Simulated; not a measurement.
# Rb3Cl2: one candidate structure

Aim: relax Rb3Cl2 from this start, anti-La2O3 type (P321, No. 150), and see where it ends.

Method: DFT PBE, scalar-relativistic, plane waves, PAW.

1 further run of the same task is left out (it didn't finish).

**1. The starting structure**

It takes space group P321 (No. 150, trigonal). The conventional cell has a = 4.960 Å, b = 4.960 Å, c = 7.724 Å, α = 90.00°, β = 90.00°, γ = 120.00°. Around Rb (site symmetry 2) lie 2 Rb at 2.15 Å and 2 Cl at 2.71 Å. Cl (site symmetry 3) is surrounded by 3 Rb at 2.71 Å.

Structure file:

```cif
data_structure
_symmetry_space_group_name_H-M 'P 1'
_symmetry_Int_Tables_number 1
_cell_length_a 4.9603
_cell_length_b 4.9603
_cell_length_c 7.7244
_cell_angle_alpha 90.000
_cell_angle_beta 90.000
_cell_angle_gamma 120.000
_cell_volume 164.59
loop_
_atom_site_label
_atom_site_type_symbol
_atom_site_fract_x
_atom_site_fract_y
_atom_site_fract_z
_atom_site_occupancy
Rb1 Rb 0.25000 0.25000 0.00000 1
Rb2 Rb 0.75000 0.00000 0.00000 1
Rb3 Rb 0.00000 0.75000 0.00000 1
Cl1 Cl 0.33333 0.66667 0.25000 1
Cl2 Cl 0.66667 0.33333 0.75000 1
```

**2. Probe: one point at the start**

input.yaml

```yaml
crystal:
  lattice:
    - [4.9602740857, 0.0, 0.0]
    - [-2.4801370429, 4.295723368, 0.0]
    - [0.0, 0.0, 7.7243961474]
  atoms:
    - { symbol: Rb, position: [0.25, 0.25, 0.0] }
    - { symbol: Rb, position: [0.75, 0.0, 0.0] }
    - { symbol: Rb, position: [0.0, 0.75, 0.0] }
    - { symbol: Cl, position: [0.3333333333, 0.6666666667, 0.25] }
    - { symbol: Cl, position: [0.6666666667, 0.3333333333, 0.75] }
basis:
  ecutwfc: 420
kpoints:
  mp_grid: { grid: [6, 6, 4] }
hamiltonian:
  xc: pbe
scf:
  occupations: { method: gaussian, width: 0.1 }
  lower_state_search: "off"
output:
  forces: true
  stress: true
  eigenvalues: true
```

Started as:

```console
$ dft run input.yaml --threads 1 --pin off --max-ram 2560MiB --backend cpu --events-out ev --progress --plain --runs-dir out
```

The program printed (excerpt; [...] marks lines left out):

```text
[...]
SCF converged after 15 iterations
Free energy (F): -11949.933064 eV
[...]
E sigma→0 (E₀):  -11949.931741 eV
Entropy (-TS):   -0.002645 eV (-0.529 meV/atom)
Fermi energy:    6.545884 eV
[...]
--- Forces (eV/Å), atoms counted from 1 ---
  atom   1  Rb    10.49019197    18.16954547     0.00000000
  atom   2  Rb   -20.98038393    -0.00000000     0.00000000
  atom   3  Rb    10.49019197   -18.16954547     0.00000000
  atom   4  Cl     0.00000000     0.00000000     2.55516245
  atom   5  Cl    -0.00000000     0.00000000    -2.55516245
[...]
--- Stress (GPa, compression-positive) ---
       50.335696       0.000000       0.000000
        0.000000      50.335696       0.000000
        0.000000       0.000000       9.502621
  P = ⅓ Tr σ = 36.7247 GPa (367.247 kbar)
--- Band table (eV; the first three rows and the last of 24) ---
  k-point 0: bands = ["-27.0511", "-22.5523", "-22.5523", "-12.9144", "-11.4142", "-10.5017", "-10.5017", "-10.0099", "-8.9029", "-6.7607", "-6.7607", "-5.4598", "-3.0291", "-3.0291", "1.1327", "1.1327", "1.2455", "1.6756", "1.6756", "1.7214", "6.3734", "7.7335", "7.9049", "8.9674", [...]
[...]
```

Wall time 38 s (1 thread of Intel Xeon Platinum 8375C at 2.90GHz (Ice Lake), shared host); peak memory 0.44 GiB.

From the probe: pressure 36.7 GPa, largest force 20.98 eV/Å, gap on this mesh none (metal). Stress or forces are large, so a loose relaxation on a coarse mesh comes first.

**3. Coarse relaxation**

Edit input.yaml of step 2 so:

```diff
@@ -14,3 +14,3 @@
 kpoints:
-  mp_grid: { grid: [6, 6, 4] }
+  mp_grid: { grid: [6, 6, 2] }
 hamiltonian:
@@ -24 +24,6 @@
   eigenvalues: true
+relax:
+  adjacent_minimum: "off"
+  f_tol: 0.04
+  max_steps: 70
+  cell: { stress_tol: 0.4 }
```

Started as:

```console
$ dft run input.yaml --threads 1 --pin off --max-ram 2560MiB --backend cpu --events-out ev --progress --plain --runs-dir out
```

The program printed:

```text
Warning: RAYON_NUM_THREADS=1 ignored (pool sized by the plan → 1); use --threads N
Engine: dft, x86_64-unknown-linux-gnu
Pseudopotentials: kind: paw
Pseudopotential: Rb, paw, valence charge 9, recommended cutoff 420 eV (normal), Rb.paw
Pseudopotential: Cl, paw, valence charge 7, recommended cutoff 420 eV (normal), Cl.paw
Functional definition: PBE
  parameter kappa = 0.804
  parameter beta = 0.06672455060314922
  exchange = pbe_x(kappa = kappa, mu = beta*pi^2/3)
  correlation = pbe_c(beta = beta)
Crystal: 5 atoms, lattice volume = 164.591 Å³
Basis set: ecut = 420 eV, 3199 PW (Γ), exchange–correlation on 72×72×108 points (8 copies of the dense FFT grid, shifted against one another)
Bands: 26, of which v1, the nominal top of the filled ones, is band 21 counted from 1 (20 counted from 0)
Symmetry: 6 space group operations
Space group: P321 (ITA 150), of the structure as read, at distance tolerance 5.5e-5 Å
k-points: 14 of 72 (time reversal used)
Non-local potential: Rb, projectors of the file, l = 0: 3, l = 1: 2, l = 2: 2
Non-local potential: Cl, projectors of the file, l = 0: 2, l = 1: 2, l = 2: 2
PAW form: soft (Blöchl's): semilocal exchange-correlation on the pseudo side does not see the compensation charge
PAW one-centre angular grid: Rb, 110 points (default); XC on 64 Gauss nodes
PAW one-centre angular grid: Cl, 110 points (default); XC on 64 Gauss nodes
Initial density: superposition of atomic densities (neutral atoms: chi_scale 0, normalization atom), corrected by the library's trained network
Initial wavefunctions: pseudopotential atomic-orbital guess
Functional: x = pbe(κ = 0.804, μ = 0.2195149727645171), c = pbe(β = 0.06672455060314922)
SCF iter   1: F=—  HF=-27735.525745 eV  |F-HF|=—  |Δ(HF+E_count)|=         —  Δρ=1.42e0  dr2=1.96e4  ethr=1.77e-3  ⟨swp⟩=86.7  Hψ=18448  notcnv=0  defer=47
preconditioner: auto → LDOS  [metal: Δε(μ)=0.028 eV  Ē_g=11.283 eV  σ=0.100 eV  W_gap=0.16  n_scr=22 (ndim 8)  ℏωp=12.6 eV  f_vac=0.292  D(μ)=8.51/eV (n_scr^D=96)  β→1.0]
SCF iter   2: F=—  HF=-13729.135931 eV  |F-HF|=—  |Δ(HF+E_count)|=    1.40e4  Δρ=1.12e0  dr2=5.09e3  ethr=1.77e-3  ⟨swp⟩=29.8  Hψ=10894  notcnv=0  defer=48
SCF iter   3: F=—  HF=-13527.819081 eV  |F-HF|=—  |Δ(HF+E_count)|=    2.01e2  Δρ=7.54e-1  dr2=3.45e3  ethr=1.77e-3  ⟨swp⟩=31.7  Hψ=12107  notcnv=0  defer=70
SCF iter   4: F=—  HF=-12531.762038 eV  |F-HF|=—  |Δ(HF+E_count)|=    9.96e2  Δρ=5.04e-1  dr2=1.50e3  ethr=1.77e-3  ⟨swp⟩=16.7  Hψ=4430  notcnv=0  defer=59
SCF iter   5: F=—  HF=-11983.898519 eV  |F-HF|=—  |Δ(HF+E_count)|=    5.48e2  Δρ=2.10e-1  dr2=8.66e1  ethr=1.77e-3  ⟨swp⟩=14.9  Hψ=3770  notcnv=0  defer=19
SCF iter   6: F=—  HF=-11991.192353 eV  |F-HF|=—  |Δ(HF+E_count)|=    7.29e0  Δρ=1.76e-1  dr2=1.41e2  ethr=1.77e-3  ⟨swp⟩=14.4  Hψ=3674  notcnv=0  defer=17
SCF iter   7: F=—  HF=-11951.830046 eV  |F-HF|=—  |Δ(HF+E_count)|=    3.94e1  Δρ=4.73e-2  dr2=6.69e0  ethr=1.77e-3  ⟨swp⟩=12.7  Hψ=2757  notcnv=0  defer=20
SCF iter   8: F=—  HF=-11949.948584 eV  |F-HF|=—  |Δ(HF+E_count)|=    1.88e0  Δρ=1.62e-2  dr2=6.78e-1  ethr=1.77e-3  ⟨swp⟩=7.8  Hψ=1200  notcnv=0  defer=19
SCF iter   9: F=—  HF=-11949.960793 eV  |F-HF|=—  |Δ(HF+E_count)|=   1.22e-2  Δρ=4.14e-3  dr2=9.17e-2  ethr=1.65e-3  ⟨swp⟩=3.4  Hψ=808  notcnv=0  defer=14
SCF iter  10: F=—  HF=-11949.937952 eV  |F-HF|=—  |Δ(HF+E_count)|=   2.28e-2  Δρ=2.10e-3  dr2=1.66e-2  ethr=2.24e-4  ⟨swp⟩=4.7  Hψ=677  notcnv=0  defer=14
SCF iter  11: F=—  HF=-11949.933997 eV  |F-HF|=—  |Δ(HF+E_count)|=   3.96e-3  Δρ=6.96e-4  dr2=2.60e-3  ethr=4.05e-5  ⟨swp⟩=2.9  Hψ=732  notcnv=0  defer=14
SCF iter  12: F=—  HF=-11949.933252 eV  |F-HF|=—  |Δ(HF+E_count)|=   7.46e-4  Δρ=1.38e-4  dr2=9.85e-5  ethr=6.34e-6  ⟨swp⟩=2.0  Hψ=437  notcnv=0  defer=14
SCF iter  13: F=—  HF=-11949.933181 eV  |F-HF|=—  |Δ(HF+E_count)|=   7.06e-5  Δρ=4.15e-5  dr2=5.08e-6  ethr=2.40e-7  ⟨swp⟩=2.4  Hψ=613  notcnv=0  defer=14
SCF iter  14: F=-11949.933181 eV  HF=-11949.933181 eV  |F-HF|=2.68e-8  |Δ(HF+E_count)|=   3.10e-8  Δρ=7.77e-6  dr2=9.56e-8  ethr=2.44e-10  ⟨swp⟩=20.1  Hψ=3654  notcnv=0
SCF 1 converged in 14 iterations: F = -11949.933181 eV  dr2 = 9.56e-8
relax step   1: F+E_penalty+E_count = -11949.93318092 eV  Δ(F+E_penalty+E_count) = +0.000e0 eV  max|allowed force component| = 2.098e1 eV/Å  Δτ_max = 0.0000 Å  P = +36.728 GPa  Ω = 164.591 Å³  (14 SCF iters, dr2 threshold 1.00e-7 eV, accepted)
[... from here on, the SCF cycles and remarks between the steps are left out ...]
relax step   2: F+E_penalty+E_count = -11958.18772737 eV  Δ(F+E_penalty+E_count) = -8.255e0 eV  max|allowed force component| = 3.571e0 eV/Å  Δτ_max = 0.1960 Å  P = +18.802 GPa  Ω = 173.361 Å³  energy of the carried Pulay correction = -4.290e-4 eV  (8 SCF iters, dr2 threshold 5.00e-7 eV, accepted)
relax step   3: F+E_penalty+E_count = -11960.75621932 eV  Δ(F+E_penalty+E_count) = -2.568e0 eV  max|allowed force component| = 2.761e0 eV/Å  Δτ_max = 0.1595 Å  P = +10.021 GPa  Ω = 193.865 Å³  energy of the carried Pulay correction = -1.350e-3 eV  (9 SCF iters, dr2 threshold 5.00e-7 eV, accepted)
relax step   4: F+E_penalty+E_count = -11962.24354511 eV  Δ(F+E_penalty+E_count) = -1.487e0 eV  max|allowed force component| = 1.813e0 eV/Å  Δτ_max = 0.0191 Å  P = +6.640 GPa  Ω = 212.966 Å³  energy of the carried Pulay correction = -2.120e-3 eV  (10 SCF iters, dr2 threshold 5.00e-7 eV, accepted)
relax step   5: F+E_penalty+E_count = -11963.41291293 eV  Δ(F+E_penalty+E_count) = -1.169e0 eV  max|allowed force component| = 1.206e0 eV/Å  Δτ_max = 0.0278 Å  P = +4.925 GPa  Ω = 231.811 Å³  energy of the carried Pulay correction = -2.807e-3 eV  (9 SCF iters, dr2 threshold 5.00e-7 eV, accepted)
relax step   6: F+E_penalty+E_count = -11964.38982129 eV  Δ(F+E_penalty+E_count) = -9.769e-1 eV  max|allowed force component| = 7.913e-1 eV/Å  Δτ_max = 0.0362 Å  P = +3.633 GPa  Ω = 250.594 Å³  energy of the carried Pulay correction = -3.433e-3 eV  (7 SCF iters, dr2 threshold 5.00e-7 eV, accepted)
relax step   7: F+E_penalty+E_count = -11965.13345408 eV  Δ(F+E_penalty+E_count) = -7.436e-1 eV  max|allowed force component| = 4.396e-1 eV/Å  Δτ_max = 0.0428 Å  P = +2.490 GPa  Ω = 269.691 Å³  energy of the carried Pulay correction = -4.015e-3 eV  (7 SCF iters, dr2 threshold 5.00e-7 eV, accepted)
relax step   8: F+E_penalty+E_count = -11965.65842684 eV  Δ(F+E_penalty+E_count) = -5.250e-1 eV  max|allowed force component| = 1.869e-1 eV/Å  Δτ_max = 0.0473 Å  P = +1.697 GPa  Ω = 288.173 Å³  energy of the carried Pulay correction = -4.533e-3 eV  (7 SCF iters, dr2 threshold 5.00e-7 eV, accepted)
relax step   9: F+E_penalty+E_count = -11966.00957704 eV  Δ(F+E_penalty+E_count) = -3.512e-1 eV  max|allowed force component| = 1.412e-1 eV/Å  Δτ_max = 0.0259 Å  P = +0.935 GPa  Ω = 299.994 Å³  energy of the carried Pulay correction = -4.844e-3 eV  (6 SCF iters, dr2 threshold 5.00e-7 eV, accepted)
relax step  10: F+E_penalty+E_count = -11966.23893974 eV  Δ(F+E_penalty+E_count) = -2.294e-1 eV  max|allowed force component| = 1.511e-2 eV/Å  Δτ_max = 0.0275 Å  P = +0.501 GPa  Ω = 309.066 Å³  energy of the carried Pulay correction = -5.073e-3 eV  (6 SCF iters, dr2 threshold 5.00e-7 eV, accepted)
relax step  11: F+E_penalty+E_count = -11966.33656518 eV  Δ(F+E_penalty+E_count) = -9.763e-2 eV  max|allowed force component| = 1.264e-1 eV/Å  Δτ_max = 0.0788 Å  P = -0.420 GPa  Ω = 313.984 Å³  energy of the carried Pulay correction = -5.193e-3 eV  (8 SCF iters, dr2 threshold 5.00e-7 eV, accepted)
relax step  12: F+E_penalty+E_count = -11966.41801504 eV  Δ(F+E_penalty+E_count) = -8.145e-2 eV  max|allowed force component| = 4.100e-2 eV/Å  Δτ_max = 0.1025 Å  P = -0.585 GPa  Ω = 302.593 Å³  energy of the carried Pulay correction = -4.910e-3 eV  (8 SCF iters, dr2 threshold 5.00e-7 eV, accepted)
relax step  13: F+E_penalty+E_count = -11966.52199360 eV  Δ(F+E_penalty+E_count) = -1.040e-1 eV  max|allowed force component| = 1.170e-1 eV/Å  Δτ_max = 0.0807 Å  P = -0.507 GPa  Ω = 287.491 Å³  energy of the carried Pulay correction = -4.515e-3 eV  (7 SCF iters, dr2 threshold 5.00e-7 eV, accepted)
relax step  14: F+E_penalty+E_count = -11966.66630211 eV  Δ(F+E_penalty+E_count) = -1.443e-1 eV  max|allowed force component| = 2.230e-1 eV/Å  Δτ_max = 0.1087 Å  P = -0.546 GPa  Ω = 271.871 Å³  energy of the carried Pulay correction = -4.078e-3 eV  (8 SCF iters, dr2 threshold 5.00e-7 eV, accepted)
relax step  15: F+E_penalty+E_count = -11966.86084294 eV  Δ(F+E_penalty+E_count) = -1.945e-1 eV  max|allowed force component| = 3.514e-1 eV/Å  Δτ_max = 0.1186 Å  P = -0.562 GPa  Ω = 255.751 Å³  energy of the carried Pulay correction = -3.595e-3 eV  (6 SCF iters, dr2 threshold 5.00e-7 eV, accepted)
relax step  16: F+E_penalty+E_count = -11967.07908472 eV  Δ(F+E_penalty+E_count) = -2.182e-1 eV  max|allowed force component| = 5.001e-1 eV/Å  Δτ_max = 0.1342 Å  P = -0.495 GPa  Ω = 239.242 Å³  energy of the carried Pulay correction = -3.061e-3 eV  (6 SCF iters, dr2 threshold 5.00e-7 eV, accepted)
relax step  17: F+E_penalty+E_count = -11967.30572128 eV  Δ(F+E_penalty+E_count) = -2.266e-1 eV  max|allowed force component| = 6.066e-1 eV/Å  Δτ_max = 0.1957 Å  P = -0.162 GPa  Ω = 220.552 Å³  energy of the carried Pulay correction = -2.404e-3 eV  (6 SCF iters, dr2 threshold 5.00e-7 eV, accepted)
relax step  18: F+E_penalty+E_count = -11967.45112864 eV  Δ(F+E_penalty+E_count) = -1.454e-1 eV  max|allowed force component| = 5.290e-1 eV/Å  Δτ_max = 0.1970 Å  P = -0.219 GPa  Ω = 214.031 Å³  energy of the carried Pulay correction = -2.160e-3 eV  (6 SCF iters, dr2 threshold 5.00e-7 eV, accepted)
relax step  19: F+E_penalty+E_count = -11967.56915094 eV  Δ(F+E_penalty+E_count) = -1.180e-1 eV  max|allowed force component| = 5.331e-1 eV/Å  Δτ_max = 0.1953 Å  P = +0.055 GPa  Ω = 208.675 Å³  energy of the carried Pulay correction = -1.954e-3 eV  (6 SCF iters, dr2 threshold 5.00e-7 eV, accepted)
relax step  20: F+E_penalty+E_count = -11967.66469888 eV  Δ(F+E_penalty+E_count) = -9.555e-2 eV  max|allowed force component| = 3.514e-1 eV/Å  Δτ_max = 0.2000 Å  P = +0.059 GPa  Ω = 207.389 Å³  energy of the carried Pulay correction = -1.903e-3 eV  (6 SCF iters, dr2 threshold 5.00e-7 eV, accepted)
relax step  21: F+E_penalty+E_count = -11967.72358815 eV  Δ(F+E_penalty+E_count) = -5.889e-2 eV  max|allowed force component| = 1.819e-1 eV/Å  Δτ_max = 0.1949 Å  P = +0.336 GPa  Ω = 202.635 Å³  energy of the carried Pulay correction = -1.713e-3 eV  (5 SCF iters, dr2 threshold 5.00e-7 eV, accepted)
relax step  22: F+E_penalty+E_count = -11967.74196726 eV  Δ(F+E_penalty+E_count) = -1.838e-2 eV  max|allowed force component| = 1.657e-2 eV/Å  Δτ_max = 0.1423 Å  P = -0.110 GPa  Ω = 205.305 Å³  energy of the carried Pulay correction = -1.821e-3 eV  (5 SCF iters, dr2 threshold 5.00e-7 eV, accepted)
relax step  23: F+E_penalty+E_count = -11968.20690079 eV  Δ(F+E_penalty+E_count) = -4.649e-1 eV  max|allowed force component| = 1.660e-2 eV/Å  Δτ_max = 0.0000 Å  P = +1.720 GPa  Ω = 205.305 Å³  stress off target by 2.55e0 GPa  SCF on the basis re-selected at this cell (its energy is not comparable with the rows above)  (7 SCF iters)
relax step  24: F+E_penalty+E_count = -11968.38595474 eV  Δ(F+E_penalty+E_count) = -1.791e-1 eV  max|allowed force component| = 7.942e-3 eV/Å  Δτ_max = 0.0252 Å  P = +1.023 GPa  Ω = 217.596 Å³  energy of the carried Pulay correction = -7.399e-5 eV  (6 SCF iters, dr2 threshold 5.00e-7 eV, accepted)
relax step  25: F+E_penalty+E_count = -11968.49238919 eV  Δ(F+E_penalty+E_count) = -1.064e-1 eV  max|allowed force component| = 2.081e-2 eV/Å  Δτ_max = 0.0430 Å  P = +0.537 GPa  Ω = 230.212 Å³  energy of the carried Pulay correction = -1.910e-4 eV  (6 SCF iters, dr2 threshold 5.00e-7 eV, accepted)
relax step  26: F+E_penalty+E_count = -11968.52490052 eV  Δ(F+E_penalty+E_count) = -3.251e-2 eV  max|allowed force component| = 8.096e-2 eV/Å  Δτ_max = 0.0475 Å  P = +0.141 GPa  Ω = 237.366 Å³  energy of the carried Pulay correction = -2.517e-4 eV  (6 SCF iters, dr2 threshold 5.00e-7 eV, accepted)
relax step  27: F+E_penalty+E_count = -11968.53789499 eV  Δ(F+E_penalty+E_count) = -1.299e-2 eV  max|allowed force component| = 3.012e-2 eV/Å  Δτ_max = 0.1560 Å  P = -0.076 GPa  Ω = 256.265 Å³  energy of the carried Pulay correction = -4.033e-4 eV  (6 SCF iters, dr2 threshold 4.10e-7 eV, accepted)
relax step  28: F+E_penalty+E_count = -11968.54557332 eV  Δ(F+E_penalty+E_count) = -7.678e-3 eV  max|allowed force component| = 1.208e-2 eV/Å  Δτ_max = 0.0471 Å  P = -0.006 GPa  Ω = 249.810 Å³  energy of the carried Pulay correction = -3.539e-4 eV  (7 SCF iters, accepted)
relax step  29: F+E_penalty+E_count = -11968.54749507 eV  Δ(F+E_penalty+E_count) = -1.922e-3 eV  max|allowed force component| = 1.205e-2 eV/Å  Δτ_max = 0.0000 Å  P = +0.006 GPa  Ω = 249.810 Å³  stress off target by 9.17e-3 GPa  SCF on the basis re-selected at this cell (its energy is not comparable with the rows above)  (4 SCF iters)
basis re-selected at this cell: Δ(F+E_penalty+E_count) = -1.922e-3 eV, ΔP = +0.012 GPa vs the last step (what re-selecting the basis moved, of the pressure what is left beyond the Pulay correction that the steps carried, after the strain that the cell walked since its last selection, with what the two solves' SCF thresholds leave and, on support functions, any second-order correction that the steps lacked; it is no measure of the basis error at this ecutwfc). The dense FFT grid was sized anew with the basis: this SCF ran on 60×60×30 points, the steps before it on 50×50×30, so part of this shift can come from that change (see relax.cell in the input reference). This SCF's stress stands 9.17e-3 GPa from its target on what of the cell is left free (relax.cell.stress_tol is 4.00e-1 GPa) and its largest allowed force component is 1.20e-2 eV/Å (relax.f_tol is 4.00e-2 eV/Å): within both
SCF converged after 4 iterations
Free energy (F): -11968.547495 eV
Harris-Foulkes:  -11968.547495 eV  (|F-HF|=3.30e-9)
Internal energy: -11968.547495 eV  (E = F + TS)
E sigma→0 (E₀):  -11968.547495 eV
Entropy (-TS):   -0.000000 eV (-0.000 meV/atom)
Fermi energy:    3.962594 eV
--- Per-component energies (eV) ---
  E_band       = -374.023141
  E_kinetic    = 899.295321
  E_local      = -2788.661579  (includes V_loc(G=0)·N_el)
  E_nonlocal   = 576.489827
  E_hartree    = 849.371038
  E_xc         = -606.517801
  E_vxc        = -655.322809  (∫ρ·V_xc dr)
  E_paw        = -9172.537946  (= ΣΔE_a)
  E_vpaw       = -104.566290  (= ΣTr[D̂ρ^β])
  E_aug_tail   = 0.000177  (compensation charges beyond the density's cutoff)
  E_ewald      = -1725.986533
  E_smearing   = -0.000000  (= −TS)
  E_closure    = -0.000000  (closes the sum)
  Σ components = -11968.547495   (vs F -11968.547495, Δ=0.00e0)
--- Forces (eV/Å), atoms counted from 1 ---
  atom   1  Rb    -0.00602356    -0.01043311     0.00000000
  atom   2  Rb     0.01204712     0.00000000    -0.00000000
  atom   3  Rb    -0.00602356     0.01043311     0.00000000
  atom   4  Cl    -0.00000000    -0.00000000     0.00590873
  atom   5  Cl     0.00000000     0.00000000    -0.00590873
  max |Σ_I F_I| component: 2.66e-17 eV/Å
--- Stress (GPa, compression-positive) ---
        0.004468      -0.000000       0.000000
       -0.000000       0.004468      -0.000000
        0.000000      -0.000000       0.009166
  P = ⅓ Tr σ = 0.0060 GPa (0.060 kbar)
--- Band table (eV; the first three rows and the last of 14) ---
  k-point 0: bands = ["-25.0630", "-25.0519", "-25.0519", "-12.6901", "-12.6377", "-9.2337", "-9.2337", "-9.1418", "-9.0934", "-9.0934", "-9.0628", "-9.0585", "-9.0257", "-9.0257", "-1.1756", "-1.1756", "-0.8642", "-0.8642", "-0.7922", "-0.6436", "2.8028", "5.3241", "5.3241", "5.9045", "6.2777", "6.5544"]
[... 3 lines left out ...]
--- Relaxed structure (27 steps of the walk, 27 accepted, 2 SCFs on fresh bases) ---
  F+E_penalty+E_count = -11968.54749507 eV   max|allowed force component| = 1.205e-2 eV/Å   (the final SCF, on the basis selected at the relaxed cell)
  cell:  # Å, volume = 249.8104 Å³
    - [8.230951890506399, 4.7902193100142824e-11, 5.5382504745791836e-33]
    - [-4.115475945294683, 7.128213434482143, -3.511760132811973e-33]
    - [8.624450965783133e-33, -1.3353760552757663e-33, 4.257745265018035]
  atoms:
    - { symbol: Rb, position: [0.371185503929796, 0.37118550392979605, -1.2576324776843515e-18] }
    - { symbol: Rb, position: [0.6288144960702041, -5.452395334830909e-18, -1.2576324776843513e-18] }
    - { symbol: Rb, position: [-2.220446049250313e-16, 0.6288144960702037, -1.2576324776843507e-18] }
    - { symbol: Cl, position: [0.3333333333333333, 0.6666666666666667, 0.4986797208309779] }
    - { symbol: Cl, position: [0.6666666666666667, 0.3333333333333333, 0.5013202791690217] }
```

Wall time 2.8 min (1 thread of Intel Xeon Platinum 8375C at 2.90GHz (Ice Lake), shared host); peak memory 0.47 GiB.

The steps of the relaxation:

| step | E - E(step 1) (eV/cell) | largest force component (eV/Å) | pressure (GPa) | volume (Å³) |
| --- | --- | --- | --- | --- |
| 1 | 0.0000 | 20.9793 | 36.73 | 164.59 |
| 2 | -8.2545 | 3.5706 | 18.80 | 173.36 |
| 3 | -10.8230 | 2.7605 | 10.02 | 193.87 |
| 4 | -12.3104 | 1.8127 | 6.64 | 212.97 |
| 5 | -13.4797 | 1.2058 | 4.92 | 231.81 |
| 6 | -14.4566 | 0.7913 | 3.63 | 250.59 |
| 7 | -15.2003 | 0.4396 | 2.49 | 269.69 |
| 8 | -15.7252 | 0.1869 | 1.70 | 288.17 |
| 9 | -16.0764 | 0.1412 | 0.93 | 299.99 |
| 10 | -16.3058 | 0.0151 | 0.50 | 309.07 |
| 11 | -16.4034 | 0.1264 | -0.42 | 313.98 |
| 12 | -16.4848 | 0.0410 | -0.59 | 302.59 |
| 13 | -16.5888 | 0.1170 | -0.51 | 287.49 |
| 14 | -16.7331 | 0.2230 | -0.55 | 271.87 |
| 15 | -16.9277 | 0.3514 | -0.56 | 255.75 |
| 16 | -17.1459 | 0.5001 | -0.49 | 239.24 |
| 17 | -17.3725 | 0.6066 | -0.16 | 220.55 |
| 18 | -17.5179 | 0.5290 | -0.22 | 214.03 |
| 19 | -17.6360 | 0.5331 | 0.06 | 208.67 |
| 20 | -17.7315 | 0.3514 | 0.06 | 207.39 |
| 21 | -17.7904 | 0.1819 | 0.34 | 202.64 |
| 22 | -17.8088 | 0.0166 | -0.11 | 205.30 |
| 23 | -18.2737 | 0.0166 | 1.72 | 205.30 |
| 24 | -18.4528 | 0.0079 | 1.02 | 217.60 |
| 25 | -18.5592 | 0.0208 | 0.54 | 230.21 |
| 26 | -18.5917 | 0.0810 | 0.14 | 237.37 |
| 27 | -18.6047 | 0.0301 | -0.08 | 256.26 |
| 28 | -18.6124 | 0.0121 | -0.01 | 249.81 |
| 29 | -18.6143 | 0.0120 | 0.01 | 249.81 |

Step 1 is the start. Steps 23, 29 each repeat the geometry before them on a plane-wave basis chosen anew, so the energy can jump there without any move.

|  | before | after | change |
| --- | --- | --- | --- |
| a (Å) | 4.960 | 8.231 | +65.9 % |
| b (Å) | 4.960 | 8.231 | +65.9 % |
| c (Å) | 7.724 | 4.258 | -44.9 % |
| volume (Å³/atom) | 32.92 | 49.96 | +51.8 % |
| shortest distance (Å) | 2.148 | 3.358 | +56.4 % |
| space group (0.01 Å) | P321 | P321 | same |

Forces and stress were held to the start's 6 operations: a distortion of lower symmetry was not tested.

(Continued in part 2 of 2.)
